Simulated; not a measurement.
## F₅Ti (charge -1), SMILES [F][Ti-]([F])([F])([F])[F]: a single point in a Gaussian basis, step by step

With the Python package of the program (0.2.0).

Run as a notebook:

**Cell 1**
```python
import dft as az
from ase import Atoms
import numpy as np
```

**Cell 2**
```python
atoms = Atoms(["F", "Ti", "F", "F", "F", "F"], positions=[
    (-0.92738, -1.18991, 0.91903),
    (-0.00047, 0.00018, -0.00025),
    (1.49695, -0.80631, 0.46829),
    (-0.84002, -0.48308, -1.47351),
    (0.92834, 1.18892, -0.91935),
    (-0.65741, 1.29019, 1.00579),
])
f5ti = az.Crystal.molecule_from_ase(atoms)

model = (
    f5ti.calculation()
    .basis(gaussian="def2-SVP")
    .functional("hf")
    .charge(-1)
    .forces()
)
done = model.run(threads=1, pin="off")
summary = done.report
```

**Cell 3**
```python
type(done).__name__, type(summary).__name__
```
Output:
```text
('RunOutcome', 'dict')
```

**Cell 4**
```python
print(f"E = {summary['free_energy_ev']:.6f} eV = {summary['free_energy_ev'] / 27.211386246:.7f} Ha")
print("converged:", summary["converged"], " doubts:", summary["published_state_doubts"] or "none")

state = summary["mean_field"]["state"]
print(f"mean field: {state['energy']['hartree']:.7f} Ha, <S^2> = {abs(state['spin_squared']):.4f}, stability: {state.get('stability', {}).get('kind')}")
```
Output:
```text
E = -36611.360772 eV = -1345.4426923 Ha
converged: True  doubts: none
mean field: -1345.4426923 Ha, <S^2> = 0.0000, stability: minimum
```

**Cell 5**
```python
symbols = [site.symbol for site in f5ti.cartesian_sites]
forces = np.array(summary["forces_ev_ang"])
print("largest force", round(float(np.linalg.norm(forces, axis=1).max()), 4), "eV/A, rms", round(float(np.sqrt((forces ** 2).mean())), 4))
```
Output:
```text
largest force 1.4465 eV/A, rms 0.5434
```

**Cell 6**
```python
charges = summary["charge_distribution"]
print("dipole moment", round(4.803205 * float(np.linalg.norm(charges["dipole_moment_e_ang"])), 3), "D")
print("Mulliken:", [(s, round(q, 3)) for s, q in zip(symbols, charges["mulliken_charges_e"])])
```
Output:
```text
dipole moment 0.012 D
Mulliken: [('F', -0.613), ('Ti', 1.97), ('F', -0.582), ('F', -0.581), ('F', -0.613), ('F', -0.581)]
```

Reading the output:
- These settings explore the input space; basis and method may be short of convergence.
- The geometry is a force-field or estimated start, not a minimum of this method, and the basis set is short of its limit.
- An ion's dipole depends on the origin; the program takes it about the centre of nuclear charge.
- Anions want diffuse functions, which this basis lacks.
- Hardware and time: 1.9 s on 1 thread of Arm Neoverse V2, with other jobs on the host, peak memory 0.27 GiB.
